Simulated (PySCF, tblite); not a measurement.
**C6H11AlGeO: geometry, infrared bands and NMR shifts**

Wanted: the infrared bands and NMR shifts of C6H11AlGeO (`C#C[C]1([AlH][O][GeH3])CCC1`), by calculation.

Computed with tblite 0.8.0 and PySCF 2.14.0, with density-fitted response routines of our own, on a single molecule in the gas phase. Atoms are numbered from 0 throughout.

## Step 1: Starting geometry

20 atoms, charge 0, multiplicity 1; geometry from: force field or distance geometry start.

Bonds of the start (Å): C0–C1 1.18, C1–C2 1.45, C2–Al3 1.97, Al3–O4 1.85, O4–Ge5 1.79, C2–C6 1.52, C6–C7 1.52, C7–C8 1.53, C8–C2 1.52, C0–H9 1.06, Al3–H10 1.59, Ge5–H11 1.55, Ge5–H12 1.54, Ge5–H13 1.55, C6–H14 1.09, C6–H15 1.11, C7–H16 1.10, C7–H17 1.10, C8–H18 1.09, C8–H19 1.12.

## Step 2: Relaxing the molecule with GFN2-xTB

The job: settings as JSON, then the geometry in Å.

```
{"job": {"kind": "relax", "xc": "GFN2-xTB", "basis": "xTB"}, "charge": 0, "multiplicity": 1}
C     -1.033800     3.013700    -0.833800
C     -0.979300     1.872100    -0.527100
C     -0.858600     0.478300    -0.127600
Al     0.934200    -0.296800    -0.378300
O      1.997700    -0.900800     1.010200
Ge     3.683700    -0.698300     0.453600
C     -1.578700     0.078400     1.148200
C     -1.792900    -1.257200     0.447100
C     -1.885700    -0.405600    -0.818800
H     -1.107800     4.031800    -1.124900
H      1.613200    -0.138900    -1.807100
H      3.991800    -1.756600    -0.642600
H      3.792400     0.688200    -0.208200
H      4.730800    -0.835000     1.587300
H     -0.965300     0.030700     2.049500
H     -2.567000     0.573500     1.233200
H     -0.856200    -1.825400     0.427200
H     -2.714800    -1.805000     0.712700
H     -1.500200    -0.878600    -1.717500
H     -2.908300     0.042100    -0.886400
```

On the command line:

```bash
$ OMP_NUM_THREADS=1 python probes_run.py task.json out
```

The driver reads the jobs from task.json and runs them one after another.

The log of the run:

```text
step      E/eV     max force
  0    -692.71307    2.447
  1    -692.87053    5.857
  2    -693.13731    1.493
  3    -693.24324    0.824
  4    -693.33079    0.739
  5    -693.40287    0.649
  6    -693.42994    0.394
  7    -693.44751    0.345
  8    -693.46485    0.364
  9    -693.48483    0.447
 10    -693.50302    0.374
 11    -693.51862    0.316
 12    -693.53624    0.455
 13    -693.56071    0.594
 14    -693.58813    0.542
 15    -693.60935    0.387
 16    -693.62296    0.279
 17    -693.63629    0.377
 18    -693.65623    0.530
 19    -693.68418    0.554
 20    -693.71138    0.472
 21    -693.73391    0.381
 22    -693.75271    0.355
 23    -693.76729    0.327
 24    -693.78853    0.425
 25    -693.81029    0.395
 26    -693.83272    0.388
 27    -693.85215    0.385
 28    -693.86514    0.242
 29    -693.87588    0.219
 30    -693.88617    0.213
 31    -693.89737    0.260
 32    -693.90978    0.289
 33    -693.92493    0.284
 34    -693.93951    0.264
 35    -693.95137    0.307
 36    -693.95957    0.272
 37    -693.96776    0.300
 38    -693.97679    0.235
 39    -693.98474    0.259
 40    -693.99041    0.174
 41    -693.99439    0.166
 42    -693.99694    0.126
 43    -693.99892    0.111
 44    -694.00068    0.094
 45    -694.00214    0.114
 46    -694.00318    0.081
 47    -694.00406    0.071
 48    -694.00503    0.081
 49    -694.00620    0.091
 50    -694.00758    0.093
 51    -694.00905    0.080
 52    -694.01063    0.090
 53    -694.01257    0.110
 54    -694.01502    0.124
 55    -694.01785    0.119
 56    -694.02089    0.118
 57    -694.02440    0.151
 58    -694.02918    0.207
 59    -694.03595    0.236
 60    -694.04297    0.217
 61    -694.04720    0.236
 62    -694.04861    0.181
 63    -694.05016    0.091
 64    -694.05114    0.069
 65    -694.05296    0.083
 66    -694.05443    0.098
 67    -694.05598    0.097
 68    -694.05681    0.088
 69    -694.05729    0.061
 70    -694.05757    0.047
 71    -694.05792    0.065
 72    -694.05846    0.093
 73    -694.05913    0.081
 74    -694.05969    0.046
 75    -694.06009    0.043
 76    -694.06049    0.058
 77    -694.06104    0.075
 78    -694.06177    0.082
 79    -694.06253    0.070
 80    -694.06322    0.080
 81    -694.06388    0.081
 82    -694.06458    0.085
 83    -694.06523    0.073
 84    -694.06571    0.046
 85    -694.06606    0.053
 86    -694.06644    0.059
 87    -694.06694    0.072
 88    -694.06750    0.060
 89    -694.06798    0.057
 90    -694.06836    0.043
 91    -694.06867    0.052
 92    -694.06899    0.048
 93    -694.06938    0.057
 94    -694.06991    0.072
 95    -694.07062    0.072
 96    -694.07133    0.083
 97    -694.07178    0.053
 98    -694.07196    0.032
 99    -694.07204    0.028
100    -694.07212    0.028
101    -694.07222    0.029
102    -694.07229    0.018
103    -694.07234    0.014
104    -694.07238    0.013
105    -694.07242    0.015
106    -694.07245    0.017
107    -694.07248    0.022
108    -694.07251    0.015
109    -694.07256    0.017
110    -694.07259    0.015
111    -694.07265    0.019
112    -694.07272    0.020
113    -694.07279    0.023
114    -694.07285    0.021
115    -694.07288    0.011
116    -694.07290    0.011
117    -694.07291    0.011
118    -694.07293    0.014
119    -694.07295    0.014
120    -694.07296    0.010
121    -694.07297    0.006
```

Step by step: (not every step is listed)

| step | energy from step 0 (eV) | largest force (eV/Å) |
| --- | --- | --- |
| 0 | 0.0000 | 2.4473 |
| 1 | -0.1575 | 5.8575 |
| 2 | -0.4242 | 1.4930 |
| 3 | -0.5302 | 0.8236 |
| 4 | -0.6177 | 0.7386 |
| 5 | -0.6898 | 0.6485 |
| 6 | -0.7169 | 0.3936 |
| 7 | -0.7344 | 0.3448 |
| 8 | -0.7518 | 0.3639 |
| 18 | -0.9432 | 0.5295 |
| 28 | -1.1521 | 0.2421 |
| 38 | -1.2637 | 0.2353 |
| 48 | -1.2920 | 0.0809 |
| 58 | -1.3161 | 0.2075 |
| 68 | -1.3437 | 0.0883 |
| 78 | -1.3487 | 0.0824 |
| 88 | -1.3544 | 0.0601 |
| 98 | -1.3589 | 0.0320 |
| 108 | -1.3594 | 0.0153 |
| 116 | -1.3598 | 0.0114 |
| 117 | -1.3598 | 0.0109 |
| 118 | -1.3599 | 0.0136 |
| 119 | -1.3599 | 0.0141 |
| 120 | -1.3599 | 0.0100 |
| 121 | -1.3599 | 0.0058 |

Close pairs (by a distance rule), those that changed most:

```csv
bond,before (Å),after (Å),change (Å)
Al3–O4,1.850,1.665,-0.185
Al3–H10,1.590,1.533,-0.057
Ge5–H11,1.555,1.499,-0.055
C2–Al3,1.969,2.022,+0.053
Ge5–H13,1.549,1.501,-0.049
Ge5–H12,1.540,1.498,-0.042
O4–Ge5,1.787,1.750,-0.037
C2–C6,1.519,1.555,+0.036
```

The end geometry stands in the next job.

## Step 3: Vibrational analysis with GFN2-xTB

The job: settings as JSON, then the geometry in Å.

```
{"job": {"kind": "ir", "xc": "GFN2-xTB", "basis": "xTB"}, "charge": 0, "multiplicity": 1}
C     -1.180006     3.146787    -0.604943
C     -1.003743     1.966485    -0.479862
C     -0.841266     0.552476    -0.301003
Al     0.776951    -0.480055    -0.936541
O      2.261470    -0.490089    -0.182730
Ge     3.828860    -0.493216     0.595121
C     -1.184924    -0.002803     1.109728
C     -1.839585    -1.191750     0.409380
C     -1.962298    -0.356941    -0.863403
H     -1.301514     4.180893    -0.732811
H      0.601440    -1.416732    -2.137504
H      4.585987    -1.650178     0.015140
H      4.465860     0.825625     0.279295
H      3.571146    -0.665899     2.063446
H     -0.349763    -0.218138     1.782886
H     -1.910777     0.625305     1.626929
H     -1.107271    -1.999211     0.263759
H     -2.749250    -1.603634     0.842661
H     -1.747292    -0.874684    -1.805388
H     -2.919174     0.156437    -0.947195
```

The log of the run:

```text
mode    cm-1     km/mol
  1      18.6      0.07
  2      21.4      0.47
  3      46.0      0.14
  4      82.3      0.97
  5     114.3      1.44
  6     144.5      0.69
  7     154.1      4.82
  8     163.5      0.80
  9     204.6     13.00
 10     260.9      2.67
 11     336.7     25.92
 12     400.0    118.63
 13     407.4     26.99
 14     452.0     10.67
 15     498.8     10.31
 16     589.5     94.60
 17     591.5    101.18
 18     602.4     35.78
 19     646.5     79.09
 20     658.6     11.73
 21     668.1     51.02
 22     746.3    612.66
 23     794.0      5.82
 24     800.3    173.74
 25     802.0    171.67
 26     843.4      0.22
 27     904.9      1.14
 28     927.2    304.94
 29     993.9      1.55
 30    1022.5      0.21
 31    1031.3      4.45
 32    1035.9      1.21
 33    1103.0      1.88
 34    1167.7      1.46
 35    1169.9      4.63
 36    1179.0      5.23
 37    1220.1      0.76
 38    1247.4      0.45
 39    1258.6      0.10
 40    1452.9      0.54
 41    1461.5      0.42
 42    1478.8      0.43
 43    1819.5    299.46
 44    1936.4     70.52
 45    2021.9    483.85
 46    2031.8    471.07
 47    2259.0     45.18
 48    2862.7     58.69
 49    2895.7     47.49
 50    2922.9     50.72
 51    2982.7     29.84
 52    2992.0     24.66
 53    3001.6     91.18
 54    3391.1      1.76
```

The strongest bands and the atoms that carry them (share of the mass-weighted mode):

| cm⁻¹ | km/mol | atoms |
| --- | --- | --- |
| 400 | 118.6 | H10 60 %, Al3 22 % |
| 746 | 612.7 | H13 30 %, H11 30 %, H12 29 % |
| 800 | 173.7 | H11 47 %, H12 43 % |
| 802 | 171.7 | H13 58 %, H12 22 %, H11 18 % |
| 927 | 304.9 | O4 68 %, Al3 22 % |
| 1820 | 299.5 | H10 96 % |
| 2022 | 483.9 | H13 56 %, H11 36 % |
| 2032 | 471.1 | H12 64 %, H11 31 % |

## Step 4: Nuclear shieldings: PBE0/pcSseg-1

The job, as its differences from that of step 3:

```diff
@@ -1,2 +1,2 @@
-{"job": {"kind": "ir", "xc": "GFN2-xTB", "basis": "xTB"}, "charge": 0, "multiplicity": 1}
+{"job": {"kind": "nmr", "xc": "PBE0", "basis": "pcSseg-1"}, "charge": 0, "multiplicity": 1}
 C     -1.180006     3.146787    -0.604943
```

With the program's defaults for keys left out, this is: GIAO PBE0/pcSseg-1 NMR shielding, non-relativistic, gas phase.

The log of the run:

```text
coarse grid: 77224 points
cycle   1  E = -2628.6453522011  dE =  5.171e-01  |g| = 1.268e+00  |ddm| = 4.422e+00
cycle   2  E = -2628.1309396233  dE =  5.144e-01  |g| = 2.005e+00  |ddm| = 2.244e+00
cycle   3  E = -2628.8293835405  dE = -6.984e-01  |g| = 4.098e-01  |ddm| = 1.708e+00
cycle   4  E = -2628.8591417623  dE = -2.976e-02  |g| = 8.365e-02  |ddm| = 3.247e-01
cycle   5  E = -2628.8598778407  dE = -7.361e-04  |g| = 1.667e-02  |ddm| = 7.435e-02
cycle   6  E = -2628.8599213477  dE = -4.351e-05  |g| = 7.356e-03  |ddm| = 2.522e-02
cycle   7  E = -2628.8599329351  dE = -1.159e-05  |g| = 2.979e-03  |ddm| = 9.392e-03
cycle   8  E = -2628.8599348625  dE = -1.927e-06  |g| = 1.193e-03  |ddm| = 3.234e-03
final grid: 162480 points
cycle   9  E = -2628.8599982297  dE =  1.081e-06  |g| = 2.471e-03  |ddm| = 4.033e-03
cycle  10  E = -2628.8599924394  dE =  5.790e-06  |g| = 5.430e-03  |ddm| = 6.496e-03
cycle  11  E = -2628.8599997089  dE = -7.270e-06  |g| = 2.582e-04  |ddm| = 4.422e-03
cycle  12  E = -2628.8599997258  dE = -1.686e-08  |g| = 2.062e-05  |ddm| = 3.175e-04
cycle  13  E = -2628.8599997259  dE = -7.776e-11  |g| = 7.218e-06  |ddm| = 3.280e-05
converged SCF energy = -2628.8599997259

GIAO shielding tensors (ppm)
atom      isotropic    diamagn.    paramagn.     s11        s22        s33       span
  0 C      112.756     260.170    -147.415     44.414     57.624    236.230    191.816
  1 C       92.826     247.461    -154.635    -16.989     -4.632    300.099    317.088
  2 C      166.509     253.486     -86.977    149.644    163.873    186.009     36.365
  3 Al     396.478     796.403    -399.925    362.338    375.221    451.876     89.539
  4 O      290.656     405.970    -115.314    237.506    281.501    352.961    115.455
  5 Ge    1412.054    2753.978   -1341.924   1302.861   1303.944   1629.357    326.496
  6 C      150.713     245.402     -94.689    137.330    140.527    174.283     36.953
  7 C      164.688     252.558     -87.870    154.164    168.404    171.494     17.330
  8 C      154.167     250.847     -96.680    142.399    144.620    175.481     33.082
  9 H       30.043      34.925      -4.881     24.913     25.300     39.917     15.004
 10 H       27.205      29.931      -2.726     23.064     25.541     33.011      9.947
 11 H       26.364      27.067      -0.704     19.350     22.354     37.387     18.036
 12 H       26.445      27.718      -1.273     19.433     22.697     37.204     17.770
 13 H       26.428      28.226      -1.798     19.201     23.160     36.924     17.723
 14 H       29.272      31.081      -1.809     24.646     28.553     34.618      9.972
 15 H       29.437      31.291      -1.854     27.121     27.652     33.538      6.418
 16 H       30.358      31.131      -0.772     27.414     29.200     34.460      7.046
 17 H       29.757      29.496       0.262     25.238     26.320     37.714     12.476
 18 H       29.245      30.630      -1.385     25.524     27.427     34.783      9.259
 19 H       29.409      31.560      -2.151     26.667     27.844     33.716      7.050
```

It took 63 s on 1 thread of Arm Neoverse V1, shared host; peak memory 1 GiB.

The references, computed at this level on geometries of the same kind, shield at (ppm): ¹H TMS 31.72, ¹³C TMS 186.9, ¹⁷O H2O 336.1, ⁷³Ge GeMe4 1331, ²⁷Al AlH4- 490.0. Their shielding less the atom's gives the shift. The references are single molecules in the gas phase, so shifts against H2O, NH3, PH3, H3PO4 or CFCl3 are not on the usual liquid scales and can be off by tens of ppm. Shifts against hydride references such as AlH4− lie on their own scale. Atoms listed in one row are averaged.

```csv
atoms,environment,σ (ppm),δ (ppm)
C1,alkyne carbon,92.8,94.1
C0,terminal alkyne carbon,112.8,74.2
"C6, C8",sp3 CH2 in a ring,152.4,34.5
C7,sp3 CH2 in a ring,164.7,22.2
C2,propargylic fully substituted sp3 carbon bonded to Al,166.5,20.4
"H11, H12, H13",hydrogen on a germanium bonded to O,26.41,5.30
H10,"hydrogen on an aluminium bonded to C, O",27.21,4.51
"H14, H18",hydrogen on an sp3 CH2 in a ring,29.26,2.46
"H15, H19",hydrogen on an sp3 CH2 in a ring,29.42,2.29
H17,hydrogen on an sp3 CH2 in a ring,29.76,1.96
H9,hydrogen on a terminal alkyne carbon,30.04,1.67
H16,hydrogen on an sp3 CH2 in a ring,30.36,1.36
Al3,"aluminium bonded to C, O, H",396.5,93.5
O4,"oxygen bonded to Al, Ge",290.7,45.4
Ge5,"germanium bonded to O, 3 H",1412,-81
```

The run also stored atomic charges by several schemes (e):

```
 atoms  Mulliken    IAO  Hirshfeld  ESP fit
    C0     -0.45  -0.29      -0.15    -0.34
    C1      0.52  -0.02      -0.05    -0.25
    C2     -0.89  -0.32      -0.10     0.11
   Al3      1.10   1.02       0.56     0.94
    O4     -0.94  -0.86      -0.40    -0.60
   Ge5      0.60   0.76       0.40     0.43
C6, C8     -0.07  -0.25      -0.07    -0.22
    C7     -0.27  -0.25      -0.07    -0.09
```

Mayer bond orders: C0–C1 2.38, C1–C2 1.04, C2–Al3 0.68, Al3–O4 0.96, O4–Ge5 0.73, C2–C6 0.95, C6–C7 1.00, C7–C8 1.00, C8–C2 0.93.

Ring of atoms C2, C6, C7, C8: NICS(0) -3.8, NICS(1) -2.5, NICS(1)zz 1.6 ppm (means of both faces; NICS(1) differs between them: -3.9 and -1.1).

## Step 5: Outcome

| quantity | value |
| --- | --- |
| strongest single infrared mode (GFN2-xTB) | 746 cm⁻¹, 613 km/mol |
| zero-point energy (GFN2-xTB) | 86.9 kcal/mol |
| ¹³C shifts against TMS (PBE0/pcSseg-1, means over atoms taken as alike) | 94.1, 74.2, 34.5, 22.2, 20.4 ppm |
| ¹H shifts against TMS (PBE0/pcSseg-1, means over atoms taken as alike) | 5.30, 4.51, 2.46, 2.29, 1.96, 1.67, 1.36 ppm |
| ²⁷Al shifts against AlH4- (PBE0/pcSseg-1) | 93.5 ppm |
| ¹⁷O shifts against H2O (PBE0/pcSseg-1) | 45.4 ppm |
| ⁷³Ge shifts against GeMe4 (PBE0/pcSseg-1) | -81 ppm |

In words: The optimisation took 121 steps and gained 1.360 eV; among the close pairs (by a distance rule), Al3–O4 changed most, from 1.850 to 1.665 Å. No mode is imaginary among the 54: a minimum at this level. The strongest single mode, at 746 cm⁻¹, has its largest shares on H13, H11 and H12 (the list is cut at 3 atoms). Unscaled tight-binding wavenumbers are off by several per cent, some by more. Its intensities can rank the bands wrongly. Spin-orbit coupling is left out, which matters for shieldings and couplings at and beside the heavy atoms.
